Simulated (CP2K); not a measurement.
**C2H4F2Si (SMILES C=C(F)[SiH2]F) at PM3**

What is the vertical singlet–triplet gap of C2H4F2Si at PM3? 

Program for the calculation: CP2K 2026.2.

3 further runs of the same task are left out: 1 that didn't finish, 2 set aside as unsound or not needed.

## 1. The molecule

The species is C2H4F2Si (9 atoms), meant as a singlet with charge 0. As SMILES, `C=C(F)[SiH2]F`. The shape is that of a GFN2-xTB optimisation. This is one conformer, not always the lowest.

Bond lengths: C1–C2 1.323 Å, C2–F3 1.362 Å, C2–Si4 1.891 Å, Si4–F5 1.609 Å, C1–H6 1.077 Å, C1–H7 1.074 Å, Si4–H8 1.454 Å, Si4–H9 1.454 Å. Some angles: C1–C2–F3 118.1°, C1–C2–Si4 128.0°, F3–C2–Si4 113.9°, C2–Si4–F5 104.6°, C2–C1–H6 122.2°, C2–C1–H7 119.9°, C2–Si4–H8 111.6°, C2–Si4–H9 111.6°, F5–Si4–H8 106.2°, F5–Si4–H9 106.3°.

## 2. Energy and forces at PM3

Contents of run.inp:

```
&GLOBAL
    PROJECT_NAME run
    RUN_TYPE ENERGY_FORCE
    PRINT_LEVEL MEDIUM
&END GLOBAL

&FORCE_EVAL
    METHOD Quickstep
    &DFT
        CHARGE 0
        MULTIPLICITY 1
        &QS
            METHOD PM3
            EPS_DEFAULT 1.0E-10
            &SE
                &COULOMB
                    CUTOFF [angstrom] 50
                    RC_RANGE [angstrom] 0
                &END COULOMB
                &EXCHANGE
                    CUTOFF [angstrom] 50
                    RC_RANGE [angstrom] 0
                &END EXCHANGE
            &END SE
        &END QS
        # cluster boundary conditions
        &POISSON
            PERIODIC NONE
            POISSON_SOLVER ANALYTIC
        &END POISSON
        # SCF settings
        &SCF
            SCF_GUESS ATOMIC
            EPS_SCF 1.0E-06
            MAX_SCF 40
            &OT ON
                MINIMIZER DIIS
                PRECONDITIONER FULL_SINGLE_INVERSE
            &END OT
            &OUTER_SCF
                EPS_SCF 1.0E-06
                MAX_SCF 10
            &END OUTER_SCF
        &END SCF
        # extra output
        &PRINT
            &MOMENTS
                PERIODIC F
                REFERENCE COM
                MAX_MOMENT 1
            &END MOMENTS
            &MO_CUBES
                NLUMO 5
                NHOMO -1
                WRITE_CUBE F
            &END MO_CUBES
            &HIRSHFELD OFF
            &END HIRSHFELD
        &END PRINT
    &END DFT
    &SUBSYS
        # vacuum box
        &CELL
            ABC [angstrom] 11.7 10.6 12.7
            PERIODIC NONE
        &END CELL
        &COORD
            C     -0.017580     0.550130     1.470830
            C      0.565820     0.028810     0.403700
            F      1.901590    -0.231910     0.466180
            Si    -0.225460    -0.417990    -1.255010
            F     -1.777910    -0.030810    -1.081710
            H      0.527650     0.770080     2.373720
            H     -1.068970     0.767560     1.453090
            H      0.282850     0.414970    -2.332790
            H     -0.187990    -1.850850    -1.498020
        &END COORD
        &TOPOLOGY
            &CENTER_COORDINATES
            &END CENTER_COORDINATES
        &END TOPOLOGY
    &END SUBSYS
    &PRINT
        &FORCES ON
        &END FORCES
    &END PRINT
&END FORCE_EVAL
```

On the command line:

```console
$ OMP_NUM_THREADS=1 cp2k.psmp run.inp > run.out
```

Log:

```text
CP2K| version string:                                       CP2K version 2026.2
[...]
 GLOBAL| Method name                                                        CP2K
[...]
 GLOBAL| Run type                                                   ENERGY_FORCE
[...]
                             - Atoms:                                          9
[...]
                             - Spherical basis functions:                     24
[...]
 Number of electrons:                                                         30
[...]
     1 OT DIIS     0.80E-01    0.0     0.23723298       -41.3772634495 -4.14E+01
[...]
    10 OT DIIS     0.80E-01    0.0     0.00000077       -46.0307714479 -1.28E-10
  *** SCF run converged in    10 steps ***
  Core-core repulsion energy [eV]:                           1901.34619044718465
  Core Hamiltonian energy [eV]:                             -2092.41088383662554
  Two-electron integral energy [eV]:                        -2122.99259538335991
  Electronic energy [eV]:                                   -3153.90718152830505
  Total energy [eV]:                                        -1252.56099108112062
  Atomic reference energy [eV]:                              1247.77260850743733
  Heat of formation [kcal/mol]:                              -110.42273412662780
[...]
 SE_DIPOLE| Moment [Debye]          0.31325009       0.15193955       0.60702455
 SE_DIPOLE| Derivative [a.u.]       0.00000000       0.00000000       0.00000000
 *** WARNING in qs_scf_post_se.F:140 :: Printing of MO cube files not ***
 *** implemented for Semi-Empirical method.                           ***
 ENERGY| Total FORCE_EVAL ( QS ) energy [hartree]            -46.030771447908648
 FORCES| Atomic forces [hartree/bohr]
 FORCES|   Atom     x               y               z               |f|
 FORCES|      1 -4.75458077E-03  1.30306949E-03  8.07068158E-04   4.99553675E-03
 FORCES|      2  2.97573664E-02 -1.30439092E-02 -1.83935227E-02   3.73358554E-02
 FORCES|      3 -1.12402129E-02  2.23817393E-03 -3.05342224E-04   1.14649484E-02
 FORCES|      4 -2.37070348E-02  1.23201359E-02  1.99581949E-02   3.33487450E-02
 FORCES|      5  1.61514884E-04  1.03339049E-04  4.51050035E-04   4.90114426E-04
 FORCES|      6 -1.63899302E-04  2.66252801E-03  7.09516853E-03   7.58006167E-03
 FORCES|      7 -7.61171906E-03  2.51925617E-03  2.43923665E-03   8.38062015E-03
 FORCES|      8  1.03879446E-02  3.60126173E-03 -8.84360211E-03   1.41098468E-02
 FORCES|      9  7.17062091E-03 -1.17038551E-02 -3.20825129E-03   1.40957761E-02
 FORCES| Sum     8.98586761E-16  2.46330734E-16 -3.05311332E-16
 FORCES| Total atomic force                                       9.80485597E-16
[...]
```

Run time: 0.93 s. Hardware: 1 thread of Arm Neoverse N1, shared host; peak memory 0.14 GiB.

## 3. The triplet, same level

Contents of calc.inp:

```
&GLOBAL
 PROJECT calc
 RUN_TYPE ENERGY_FORCE
 PRINT_LEVEL MEDIUM
&END GLOBAL
&FORCE_EVAL
 METHOD QUICKSTEP
 &DFT
  MULTIPLICITY 3
  LSD T
  &QS
   METHOD PM3
   EPS_DEFAULT 1.0E-10
   &SE
    &COULOMB
     CUTOFF [angstrom] 50
     RC_RANGE [angstrom] 0
    &END COULOMB
    &EXCHANGE
     CUTOFF [angstrom] 50
     RC_RANGE [angstrom] 0
    &END EXCHANGE
   &END SE
  &END QS
  # isolated system
  &POISSON
   PERIODIC NONE
   POISSON_SOLVER ANALYTIC
  &END POISSON
  # SCF settings
  &SCF
   SCF_GUESS ATOMIC
   EPS_SCF 1.0E-06
   MAX_SCF 80
   ADDED_MOS 8
   &DIAGONALIZATION
    ALGORITHM STANDARD
   &END DIAGONALIZATION
   &MIXING
    METHOD DIRECT_P_MIXING
    ALPHA 0.4
   &END MIXING
  &END SCF
  &PRINT
   &MOMENTS
    PERIODIC F
    REFERENCE COM
    MAX_MOMENT 1
   &END MOMENTS
   &MO ON
    ENERGIES T
    OCCUPATION_NUMBERS T
    NDIGITS 6
    &EACH
     QS_SCF 0
    &END EACH
    ADD_LAST NUMERIC
   &END MO
   &HIRSHFELD OFF
   &END HIRSHFELD
  &END PRINT
 &END DFT
 # structure
 &SUBSYS
  &CELL
   ABC 11.7 10.6 12.7
   PERIODIC NONE
  &END CELL
  &COORD
   C     -0.017580     0.550130     1.470830
   C      0.565820     0.028810     0.403700
   F      1.901590    -0.231910     0.466180
   Si    -0.225460    -0.417990    -1.255010
   F     -1.777910    -0.030810    -1.081710
   H      0.527650     0.770080     2.373720
   H     -1.068970     0.767560     1.453090
   H      0.282850     0.414970    -2.332790
   H     -0.187990    -1.850850    -1.498020
  &END COORD
  &TOPOLOGY
   &CENTER_COORDINATES
   &END CENTER_COORDINATES
  &END TOPOLOGY
 &END SUBSYS
 # extra output
 &PRINT
  &FORCES ON
  &END FORCES
 &END PRINT
&END FORCE_EVAL
```

On the command line:

```console
$ OMP_NUM_THREADS=1 cp2k.psmp calc.inp > calc.out
```

Log:

```text
CP2K| version string:                                       CP2K version 2026.2
[...]
 GLOBAL| Method name                                                        CP2K
[...]
 GLOBAL| Run type                                                   ENERGY_FORCE
[...]
                             - Atoms:                                          9
[...]
                             - Spherical basis functions:                     24
[...]
 Number of electrons:                                                         16
[...]
     1 P_Mix/Diag. 0.40E+00    0.0     0.41138435       -40.6465169501 -4.06E+01
[...]
    39 DIIS/Diag.  0.48E-06    0.0     0.00000074       -45.8888003340 -7.32E-12
  *** SCF run converged in    39 steps ***
  Core-core repulsion energy [eV]:                           1901.34619044718465
  Core Hamiltonian energy [eV]:                             -2082.33839970419012
  Two-electron integral energy [eV]:                        -2135.41110269842375
  Electronic energy [eV]:                                   -3150.04395105340200
  Total energy [eV]:                                        -1248.69776060621734
  Atomic reference energy [eV]:                              1247.77260850743733
  Heat of formation [kcal/mol]:                               -21.33451591602537
[...]
 SE_DIPOLE| Moment [Debye]         -0.53429074      -1.23851679      -3.62659974
 SE_DIPOLE| Derivative [a.u.]       0.00000000       0.00000000       0.00000000
 ENERGY| Total FORCE_EVAL ( QS ) energy [hartree]            -45.888800334037256
 FORCES| Atomic forces [hartree/bohr]
 FORCES|   Atom     x               y               z               |f|
 FORCES|      1 -5.02849689E-02  4.77669652E-02  9.96981565E-02   1.21449510E-01
 FORCES|      2  1.13089764E-01 -6.77970111E-02 -1.17991365E-01   1.76939796E-01
 FORCES|      3 -4.42770935E-02  1.03388214E-02  2.58909806E-03   4.55418013E-02
 FORCES|      4 -1.08317281E-02  1.15243068E-02  2.52084442E-02   2.97590598E-02
 FORCES|      5 -8.67571287E-03  1.44905090E-03 -9.23483233E-04   8.84423901E-03
 FORCES|      6 -4.16267699E-04  4.18950341E-03  1.10407103E-02   1.18161965E-02
 FORCES|      7 -1.03303724E-02  2.76530391E-03  1.54143303E-03   1.08046062E-02
 FORCES|      8  7.32716355E-03  1.78943912E-03 -1.31135768E-02   1.51279646E-02
 FORCES|      9  4.39921621E-03 -1.20263796E-02 -8.04941744E-03   1.51254762E-02
 FORCES| Sum    -7.80625564E-16  4.16333634E-17  0.00000000E+00
 FORCES| Total atomic force                                       7.81734999E-16
[...]
```

Run time: 0.5 s. Hardware: 1 thread of Arm Neoverse N1, shared host; peak memory 0.14 GiB.

## 4. Results

Level: PM3.

| quantity | value |
| --- | --- |
| singlet: total energy | -46.03077 Eh |
| singlet: dipole moment | 0.70 D |
| singlet: heat of formation at this unrelaxed shape | -110.4 kcal/mol |
| singlet: largest force on an atom | 1.920 eV/Å |
| triplet: total energy | -45.88880 Eh |
| triplet: dipole moment | 3.87 D |
| triplet: HOMO energy (highest over α and β) | -6.26 eV |
| triplet: LUMO energy (lowest over α and β) | -3.62 eV |
| triplet: heat of formation at this unrelaxed shape | -21.3 kcal/mol |
| triplet: largest force on an atom | 9.099 eV/Å |
| vertical energy of the triplet above the singlet | 3.863 eV |

In words: At this shape the triplet lies 3.86 eV (89 kcal/mol) above the singlet. The largest force (singlet) is 1.92 eV/Å: the shape isn't a stationary point for this species at this level.
